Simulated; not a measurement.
**La5N: what a guessed cell relaxes into**

Where does this trial cell of La5N go when cell and atoms are let free?

Computed with an electronic-structure code (DFT PBE, scalar-relativistic, plane waves, PAW, unless a step's input says otherwise).

### Step 1. The system as given

The structure is cubic, space group F-43m (No. 216). The conventional cell has a = 9.022 Å, b = 9.022 Å, c = 9.022 Å, α = 90.00°, β = 90.00°, γ = 90.00°. La (site symmetry -43m) has 12 La at 3.74 Å and 4 N at 3.91 Å as nearest neighbours. Around La (site symmetry 3m) lie 9 La at 3.16 to 3.74 Å and 3 N at 3.74 Å. N (site symmetry -43m) is surrounded by 16 La at 3.74 to 3.91 Å.

Structure file:

```xyz
6
Lattice="0.0000 4.5110 4.5110 4.5110 0.0000 4.5110 4.5110 4.5110 0.0000" Properties=species:S:1:pos:R:3 pbc="T T T"
La    2.2555    2.2555    2.2555
La    7.9040    7.9040    7.9040
La    5.6291    5.6291    7.9040
La    5.6291    7.9040    5.6291
La    7.9040    5.6291    5.6291
N     4.5110    4.5110    4.5110
```

The cell is invented: random cell by space group and Wyckoff sites (F-43m, No. 216). Its size is a rough estimate.

### Step 2. Probe: one point on a coarse mesh

Input file input.yaml:

```yaml
crystal:
  lattice:
    - [0.0, 4.51103052, 4.51103052]
    - [4.51103052, 0.0, 4.51103052]
    - [4.51103052, 4.51103052, 0.0]
  atoms:
    - { symbol: La, position: [0.25, 0.25, 0.25] }
    - { symbol: La, position: [0.8760711, 0.8760711, 0.8760711] }
    - { symbol: La, position: [0.8760711, 0.8760711, 0.37178671] }
    - { symbol: La, position: [0.8760711, 0.37178671, 0.8760711] }
    - { symbol: La, position: [0.37178671, 0.8760711, 0.8760711] }
    - { symbol: "N", position: [0.5, 0.5, 0.5] }
basis:
  ecutwfc: 420
kpoints:
  mp_grid: { grid: [4, 4, 4] }
hamiltonian:
  xc: pbe
scf:
  occupations: { method: gaussian, width: 0.1 }
  lower_state_search: "off"
output:
  forces: true
  stress: true
  eigenvalues: true
```

Run with:

```console
> dft run input.yaml --threads 1 --pin off --max-ram 2560MiB --backend cpu --events-out ev --progress --plain --runs-dir out
```

Output, shortened:

```text
Warning: RAYON_NUM_THREADS=1 ignored (pool sized by the plan → 1); use --threads N
[...]
Pseudopotentials: kind: paw
Pseudopotential: La, paw, valence charge 11, recommended cutoff 420 eV (normal), La.paw
Pseudopotential: N, paw, valence charge 5, recommended cutoff 420 eV (normal), N.paw
Functional definition: PBE
[...]
Crystal: 6 atoms, lattice volume = 183.593 Å³
Basis set: ecut = 420 eV, 3647 PW (Γ), exchange–correlation on 90×90×90 points (8 copies of the dense FFT grid, shifted against one another)
Bands: 36, of which v1, the nominal top of the filled ones, is band 30 counted from 1 (29 counted from 0)
Symmetry: 24 space group operations
Space group: F-43m (ITA 216), of the structure as read, at distance tolerance 5.7e-5 Å
k-points: 8 of 64 (time reversal used)
[...]
SCF iter   1: F=—  HF=-31628.118623 eV  |F-HF|=—  |Δ(HF+E_count)|=         —  Δρ=1.05e-2  dr2=4.20e-1  ethr=1.77e-3  ⟨swp⟩=5.1  Hψ=1407  notcnv=0
[...]
SCF iter   8: F=-31628.077765 eV  HF=-31628.077765 eV  |F-HF|=7.20e-9  |Δ(HF+E_count)|=  4.22e-10  Δρ=2.22e-6  dr2=1.28e-8  ethr=1.67e-10  ⟨swp⟩=10.1  Hψ=1503  notcnv=0
[...]
SCF converged after 8 iterations
Free energy (F): -31628.077765 eV
[...]
E sigma→0 (E₀):  -31628.049135 eV
Entropy (-TS):   -0.057259 eV (-9.543 meV/atom)
Fermi energy:    11.213025 eV
[...]
--- Forces (eV/Å), atoms counted from 1 ---
  atom   1  La     0.00000000     0.00000000    -0.00000000
  atom   2  La    -0.05283413    -0.05283413    -0.05283413
  atom   3  La     0.05283413     0.05283413    -0.05283413
  atom   4  La     0.05283413    -0.05283413     0.05283413
  atom   5  La    -0.05283413     0.05283413     0.05283413
  atom   6  N     -0.00000000    -0.00000000     0.00000000
[...]
--- Stress (GPa, compression-positive) ---
        1.712294      -0.000000      -0.000000
        0.000000       1.712294       0.000000
       -0.000000       0.000000       1.712294
  P = ⅓ Tr σ = 1.7123 GPa (17.123 kbar)
--- Band table (eV; the first three rows and the last of 8) ---
[...]
```

Wall time 5.3 s (1 thread of Arm Neoverse V1, shared host); peak memory 0.37 GiB.

From the probe: pressure 1.7 GPa, largest force 0.09 eV/Å, gap on this mesh none (metal). A guess like this is first relaxed loosely on the coarse mesh.

### Step 3. A loose first relaxation

input.yaml, as its differences from that of step 2:

```diff
@@ -25 +25,6 @@
   eigenvalues: true
+relax:
+  adjacent_minimum: "off"
+  f_tol: 0.04
+  max_steps: 70
+  cell: { stress_tol: 0.4 }
```

Run with:

```console
> dft run input.yaml --threads 1 --pin off --max-ram 2560MiB --backend cpu --events-out ev --progress --plain --runs-dir out
```

Output:

```text
Warning: RAYON_NUM_THREADS=1 ignored (pool sized by the plan → 1); use --threads N
Engine: dft, aarch64-unknown-linux-gnu
[... 4 set-up lines as earlier in the session ...]
  parameter kappa = 0.804
  parameter beta = 0.06672455060314922
  exchange = pbe_x(kappa = kappa, mu = beta*pi^2/3)
  correlation = pbe_c(beta = beta)
Crystal: 6 atoms, lattice volume = 183.593 Å³
Basis set: ecut = 420 eV, 3647 PW (Γ), exchange–correlation on 90×90×90 points (8 copies of the dense FFT grid, shifted against one another)
Bands: 36, of which v1, the nominal top of the filled ones, is band 30 counted from 1 (29 counted from 0)
[... 2 set-up lines as earlier in the session ...]
k-points: 8 of 64 (time reversal used)
Non-local potential: La, projectors of the file, l = 0: 3, l = 1: 2, l = 2: 2, l = 3: 3
Non-local potential: N, projectors of the file, l = 0: 2, l = 1: 2, l = 2: 1
PAW form: soft (Blöchl's): semilocal exchange-correlation on the pseudo side does not see the compensation charge
PAW one-centre angular grid: La, 590 points (default); XC on 64 Gauss nodes
PAW one-centre angular grid: N, 110 points (default); XC on 64 Gauss nodes
Initial density: superposition of atomic densities (neutral atoms: chi_scale 0, normalization atom), corrected by the library's trained network
Initial wavefunctions: pseudopotential atomic-orbital guess
Functional: x = pbe(κ = 0.804, μ = 0.2195149727645171), c = pbe(β = 0.06672455060314922)
SCF iter   1: F=—  HF=-31628.118623 eV  |F-HF|=—  |Δ(HF+E_count)|=         —  Δρ=1.05e-2  dr2=4.20e-1  ethr=1.77e-3  ⟨swp⟩=5.1  Hψ=1407  notcnv=0
preconditioner: auto → Kerker (q_TF=auto, 2.264 Å⁻¹)  [metal: Δε(μ)=0.037 eV  Ē_g=11.257 eV  σ=0.100 eV  W_gap=0.21  n_scr=26 (ndim 8)  ℏωp=19.4 eV  f_vac=0.000  D(μ)=11.32/eV (n_scr^D=112)]
SCF iter   2: F=—  HF=-31628.080538 eV  |F-HF|=—  |Δ(HF+E_count)|=   3.81e-2  Δρ=3.79e-3  dr2=4.81e-2  ethr=7.00e-4  ⟨swp⟩=3.1  Hψ=439  notcnv=0  defer=1
SCF iter   3: F=—  HF=-31628.077707 eV  |F-HF|=—  |Δ(HF+E_count)|=   2.83e-3  Δρ=1.34e-3  dr2=3.56e-3  ethr=8.02e-5  ⟨swp⟩=2.0  Hψ=379  notcnv=0  defer=1
SCF iter   4: F=—  HF=-31628.077694 eV  |F-HF|=—  |Δ(HF+E_count)|=   1.30e-5  Δρ=4.75e-4  dr2=7.84e-4  ethr=5.94e-6  ⟨swp⟩=2.1  Hψ=530  notcnv=0  defer=1
SCF iter   5: F=—  HF=-31628.077674 eV  |F-HF|=—  |Δ(HF+E_count)|=   2.02e-5  Δρ=8.43e-5  dr2=2.20e-5  ethr=1.31e-6  ⟨swp⟩=1.9  Hψ=329  notcnv=0  defer=1
SCF iter   6: F=—  HF=-31628.077765 eV  |F-HF|=—  |Δ(HF+E_count)|=   9.11e-5  Δρ=2.43e-5  dr2=1.55e-6  ethr=3.67e-8  ⟨swp⟩=2.1  Hψ=369  notcnv=0  defer=2
SCF iter   7: F=—  HF=-31628.077765 eV  |F-HF|=—  |Δ(HF+E_count)|=   3.14e-7  Δρ=9.39e-6  dr2=2.24e-7  ethr=2.59e-9  ⟨swp⟩=2.1  Hψ=446  notcnv=0  defer=2
SCF iter   8: F=-31628.077765 eV  HF=-31628.077765 eV  |F-HF|=7.20e-9  |Δ(HF+E_count)|=  4.22e-10  Δρ=2.22e-6  dr2=1.28e-8  ethr=1.67e-10  ⟨swp⟩=10.1  Hψ=1503  notcnv=0
SCF 1 converged in 8 iterations: F = -31628.077765 eV  dr2 = 1.28e-8
relax step   1: F+E_penalty+E_count = -31628.07776495 eV  Δ(F+E_penalty+E_count) = +0.000e0 eV  max|allowed force component| = 5.283e-2 eV/Å  Δτ_max = 0.0000 Å  P = +1.712 GPa  Ω = 183.593 Å³  (8 SCF iters, dr2 threshold 1.00e-7 eV, accepted)
Crystal: 6 atoms, lattice volume = 193.680 Å³
Basis set: ecut = 420 eV, 3767 PW (Γ), exchange–correlation on 90×90×90 points (8 copies of the dense FFT grid, shifted against one another)
Initial density: handed on by an earlier stage of this run
Initial wavefunctions: those handed on with the density
iter 1 solved again at ethr=2.13e-3 eV; its pass at ethr=3.10e-3 eV (dr2=1.28e0 eV) is discarded
SCF iter   1: F=—  HF=-31628.244199 eV  |F-HF|=—  |Δ(HF+E_count)|=         —  Δρ=1.62e-2  dr2=1.31e0  ethr=2.13e-3  ⟨swp⟩=1.0  Hψ=1768  notcnv=0
preconditioner: auto → Kerker (q_TF=auto, 2.244 Å⁻¹)  [metal: Δε(μ)=0.005 eV  Ē_g=11.185 eV  σ=0.100 eV  W_gap=0.03  n_scr=26 (ndim 8)  ℏωp=18.9 eV  f_vac=0.000  D(μ)=11.09/eV (n_scr^D=112)]
SCF iter   2: F=—  HF=-31628.146612 eV  |F-HF|=—  |Δ(HF+E_count)|=   9.76e-2  Δρ=3.93e-3  dr2=1.26e-1  ethr=2.13e-3  ⟨swp⟩=2.5  Hψ=362  notcnv=0
SCF iter   3: F=—  HF=-31628.134117 eV  |F-HF|=—  |Δ(HF+E_count)|=   1.25e-2  Δρ=1.42e-3  dr2=8.24e-3  ethr=2.10e-4  ⟨swp⟩=2.4  Hψ=364  notcnv=0
SCF iter   4: F=—  HF=-31628.132536 eV  |F-HF|=—  |Δ(HF+E_count)|=   1.58e-3  Δρ=3.90e-4  dr2=9.01e-4  ethr=1.37e-5  ⟨swp⟩=2.0  Hψ=556  notcnv=0
SCF iter   5: F=—  HF=-31628.132432 eV  |F-HF|=—  |Δ(HF+E_count)|=   1.03e-4  Δρ=1.49e-4  dr2=6.18e-5  ethr=1.50e-6  ⟨swp⟩=2.0  Hψ=391  notcnv=0
SCF iter   6: F=—  HF=-31628.132513 eV  |F-HF|=—  |Δ(HF+E_count)|=   8.08e-5  Δρ=3.34e-5  dr2=3.90e-6  ethr=1.03e-7  ⟨swp⟩=2.0  Hψ=513  notcnv=0
SCF iter   7: F=-31628.132513 eV  HF=-31628.132514 eV  |F-HF|=1.66e-7  |Δ(HF+E_count)|=   3.85e-7  Δρ=1.04e-5  dr2=3.31e-7  ethr=1.00e-9  ⟨swp⟩=12.9  Hψ=1820  notcnv=0
SCF 2 converged in 7 iterations: F = -31628.132513 eV  dr2 = 3.31e-7
relax step   2: F+E_penalty+E_count = -31628.13251337 eV  Δ(F+E_penalty+E_count) = -5.475e-2 eV  max|allowed force component| = 1.393e-2 eV/Å  Δτ_max = 0.0092 Å  P = +0.120 GPa  Ω = 193.680 Å³  energy of the carried Pulay correction = -2.992e-3 eV  (7 SCF iters, dr2 threshold 6.00e-7 eV, accepted)
Initial wavefunctions: pseudopotential atomic-orbital guess (no wavefunctions were taken with the density)
iter 1 solved again at ethr=2.23e-7 eV; its pass at ethr=3.10e-3 eV (dr2=1.34e-4 eV) is discarded
SCF iter   1: F=—  HF=-31628.136148 eV  |F-HF|=—  |Δ(HF+E_count)|=         —  Δρ=1.11e-4  dr2=1.43e-5  ethr=2.23e-7  ⟨swp⟩=5.5  Hψ=2393  notcnv=0
preconditioner: auto → Kerker (q_TF=auto, 2.244 Å⁻¹)  [metal: Δε(μ)=0.008 eV  Ē_g=11.237 eV  σ=0.100 eV  W_gap=0.04  n_scr=26 (ndim 8)  ℏωp=18.9 eV  f_vac=0.000  D(μ)=11.55/eV (n_scr^D=112)]
SCF iter   2: F=—  HF=-31628.136160 eV  |F-HF|=—  |Δ(HF+E_count)|=   1.23e-5  Δρ=4.59e-5  dr2=5.75e-7  ethr=2.38e-8  ⟨swp⟩=2.0  Hψ=354  notcnv=0
SCF iter   3: F=—  HF=-31628.136248 eV  |F-HF|=—  |Δ(HF+E_count)|=   8.73e-5  Δρ=1.50e-5  dr2=1.25e-7  ethr=9.59e-10  ⟨swp⟩=2.1  Hψ=535  notcnv=0
SCF iter   4: F=—  HF=-31628.136248 eV  |F-HF|=—  |Δ(HF+E_count)|=   4.48e-7  Δρ=1.82e-6  dr2=5.69e-9  ethr=2.09e-10  ⟨swp⟩=2.0  Hψ=388  notcnv=0
iter 5 did not close the SCF: its close was put off for the readings that it lacked (scf_convergence_deferred on its scf_iter line)
SCF iter   5: F=-31628.136248 eV  HF=-31628.136248 eV  |F-HF|=4.37e-10  |Δ(HF+E_count)|=   3.67e-9  Δρ=4.46e-7  dr2=1.05e-9  ethr=9.48e-12  ⟨swp⟩=2.2  Hψ=381  notcnv=0
SCF iter   6: F=-31628.136248 eV  HF=-31628.136248 eV  |F-HF|=2.91e-11  |Δ(HF+E_count)|=  7.28e-12  Δρ=1.14e-7  dr2=5.34e-11  ethr=1.76e-12  ⟨swp⟩=3.9  Hψ=1147  notcnv=0
SCF 3 converged in 6 iterations: F = -31628.136248 eV  dr2 = 5.34e-11
relax step   3: F+E_penalty+E_count = -31628.13624822 eV  Δ(F+E_penalty+E_count) = -3.735e-3 eV  max|allowed force component| = 1.396e-2 eV/Å  Δτ_max = 0.0000 Å  P = +0.149 GPa  Ω = 193.680 Å³  stress off target by 1.49e-1 GPa  SCF on the basis re-selected at this cell (its energy is not comparable with the rows above)  (6 SCF iters)
basis re-selected at this cell: Δ(F+E_penalty+E_count) = -3.735e-3 eV, ΔP = +0.028 GPa vs the last step (what re-selecting the basis moved, of the pressure what is left beyond the Pulay correction that the steps carried, after the strain that the cell walked since its last selection, with what the two solves' SCF thresholds leave and, on support functions, any second-order correction that the steps lacked; it is no measure of the basis error at this ecutwfc). This SCF's stress stands 1.49e-1 GPa from its target on what of the cell is left free (relax.cell.stress_tol is 4.00e-1 GPa) and its largest allowed force component is 1.40e-2 eV/Å (relax.f_tol is 4.00e-2 eV/Å): within both
SCF converged after 6 iterations
Free energy (F): -31628.136248 eV
Harris-Foulkes:  -31628.136248 eV  (|F-HF|=2.91e-11)
Internal energy: -31628.078494 eV  (E = F + TS)
E sigma→0 (E₀):  -31628.107371 eV
Entropy (-TS):   -0.057754 eV (-9.626 meV/atom)
Fermi energy:    10.527262 eV
--- Per-component energies (eV) ---
  E_band       = -227.680726
  E_kinetic    = 1095.238928
  E_local      = -2033.674207  (includes V_loc(G=0)·N_el)
  E_nonlocal   = 522.732903
  E_hartree    = 666.829645
  E_xc         = -756.431067
  E_vxc        = -814.044610  (∫ρ·V_xc dr)
  E_paw        = -27206.372372  (= ΣΔE_a)
  E_vpaw       = -331.593235  (= ΣTr[D̂ρ^β])
  E_aug_tail   = 0.000076  (compensation charges beyond the density's cutoff)
  E_ewald      = -3916.402400
  E_smearing   = -0.057754  (= −TS)
  E_closure    = 0.000000  (closes the sum)
  Σ components = -31628.136248   (vs F -31628.136248, Δ=0.00e0)
--- Forces (eV/Å), atoms counted from 1 ---
  atom   1  La     0.00000000     0.00000000     0.00000000
  atom   2  La    -0.01395975    -0.01395975    -0.01395975
  atom   3  La     0.01395975     0.01395975    -0.01395975
  atom   4  La     0.01395975    -0.01395975     0.01395975
  atom   5  La    -0.01395975     0.01395975     0.01395975
  atom   6  N     -0.00000000    -0.00000000    -0.00000000
  max |Σ_I F_I| component: 7.34e-17 eV/Å
--- Stress (GPa, compression-positive) ---
        0.148635      -0.000000      -0.000000
       -0.000000       0.148635       0.000000
       -0.000000       0.000000       0.148635
  P = ⅓ Tr σ = 0.1486 GPa (1.486 kbar)
--- Band table (eV; the first three rows and the last of 8) ---
  k-point 0: bands = ["-22.4804", "-22.3176", "-21.8148", "-21.8148", "-21.8148", "-8.0359", "-6.8320", "-6.8320", "-6.8320", "-6.2549", "-6.2549", "-5.9843", "-5.9843", "-5.9843", "-4.9964", "-4.9964", "-4.9964", "-4.5521", "-4.5521", "-4.5521", "-1.1791", "7.9097", "8.5296", "8.7828", "8.7828", "8.7828", "9.2386", "9.2386", "9.2386", "10.2961", "10.2961", "11.2833", "11.2833", "11.2833", "11.8218", "11.8336"]
  k-point 1: bands = ["-22.4367", "-22.3046", "-21.8827", "-21.8154", "-21.8154", "-7.7941", "-6.7341", "-6.7341", "-6.7015", "-6.2432", "-6.2432", "-6.0188", "-5.8943", "-5.8943", "-5.2086", "-5.2086", "-5.0662", "-4.9956", "-4.6047", "-4.6047", "-1.1663", "8.1988", "8.4690", "8.9405", "8.9405", "9.4424", "9.6005", "9.6005", "9.8440", "10.5194", "10.5194", "10.7925", "10.8948", "10.8948", "11.4788", "11.6904"]
  k-point 2: bands = ["-22.3958", "-22.2676", "-21.9716", "-21.8159", "-21.8159", "-7.5285", "-6.6674", "-6.6674", "-6.2055", "-6.0853", "-6.0853", "-6.0363", "-5.9746", "-5.7482", "-5.7482", "-5.6104", "-5.6104", "-4.9949", "-4.6369", "-4.6369", "-1.1562", "8.4952", "8.7118", "9.1797", "9.1797", "9.5405", "9.9057", "9.9057", "10.3347", "10.3347", "10.3465", "11.0480", "11.1233", "11.1233", "11.6702", "11.7676"]
  k-point 7: bands = ["-22.3884", "-22.1342", "-22.1199", "-21.8171", "-21.8155", "-6.9188", "-6.9132", "-6.5206", "-6.3216", "-6.2589", "-6.2065", "-6.0713", "-5.8501", "-5.7358", "-5.6758", "-5.6172", "-5.2924", "-5.2708", "-4.8943", "-4.8903", "-1.1503", "8.8247", "9.1729", "9.2765", "9.6811", "9.8835", "9.9035", "10.1606", "10.3846", "10.3863", "10.4003", "10.6543", "10.8226", "10.9578", "11.2925", "11.4720"]
--- Relaxed structure (2 steps of the walk, 2 accepted, 1 SCFs on fresh bases) ---
  F+E_penalty+E_count = -31628.13624822 eV   max|allowed force component| = 1.396e-2 eV/Å   (the final SCF, on the basis selected at the relaxed cell)
  cell:  # Å, volume = 193.6803 Å³
    - [-7.515673748520996e-34, 4.592175300037129, 4.592175300037129]
    - [4.592175300037129, 1.9999335229115188e-33, 4.592175300037129]
    - [4.592175300037129, 4.592175300037129, 2.1400562538161475e-33]
  atoms:
    - { symbol: La, position: [0.24999999999999997, 0.24999999999999997, 0.24999999999999997] }
    - { symbol: La, position: [0.8754820587891216, 0.8754820587891216, 0.8754820587891216] }
    - { symbol: La, position: [0.8754820587891216, 0.8754820587891216, 0.37355382363263534] }
    - { symbol: La, position: [0.8754820587891216, 0.37355382363263534, 0.8754820587891216] }
    - { symbol: La, position: [0.37355382363263534, 0.8754820587891216, 0.8754820587891216] }
    - { symbol: N, position: [0.49999999999999994, 0.49999999999999994, 0.49999999999999994] }
```

Run time: 19 s. Hardware: 1 thread of Arm Neoverse V1, shared host; peak memory 0.39 GiB.

Step by step:

```csv
step,energy from step 1 (eV/cell),largest force component (eV/Å),pressure (GPa),volume (Å³)
1,0.0000,0.0528,1.71,183.59
2,-0.0547,0.0139,0.12,193.68
3,-0.0585,0.0140,0.15,193.68
```

Step 1 is the start. Step 3 repeats the geometry before it on a plane-wave basis chosen anew for that cell, so its energy need not be comparable with the rows above.

Lengths and angles in the start's conventional setting:

|  | before | after | change |
| --- | --- | --- | --- |
| a (Å) | 9.022 | 9.184 | +1.8 % |
| b (Å) | 9.022 | 9.184 | +1.8 % |
| c (Å) | 9.022 | 9.184 | +1.8 % |
| volume (Å³/atom) | 30.60 | 32.28 | +5.5 % |
| shortest distance (Å) | 3.162 | 3.235 | +2.3 % |
| space group (0.01 Å) | F-43m | F-43m | same |

The run keeps the 24 symmetry operations of the start, so it could not have lowered the symmetry.

(Continued in part 2 of 2.)
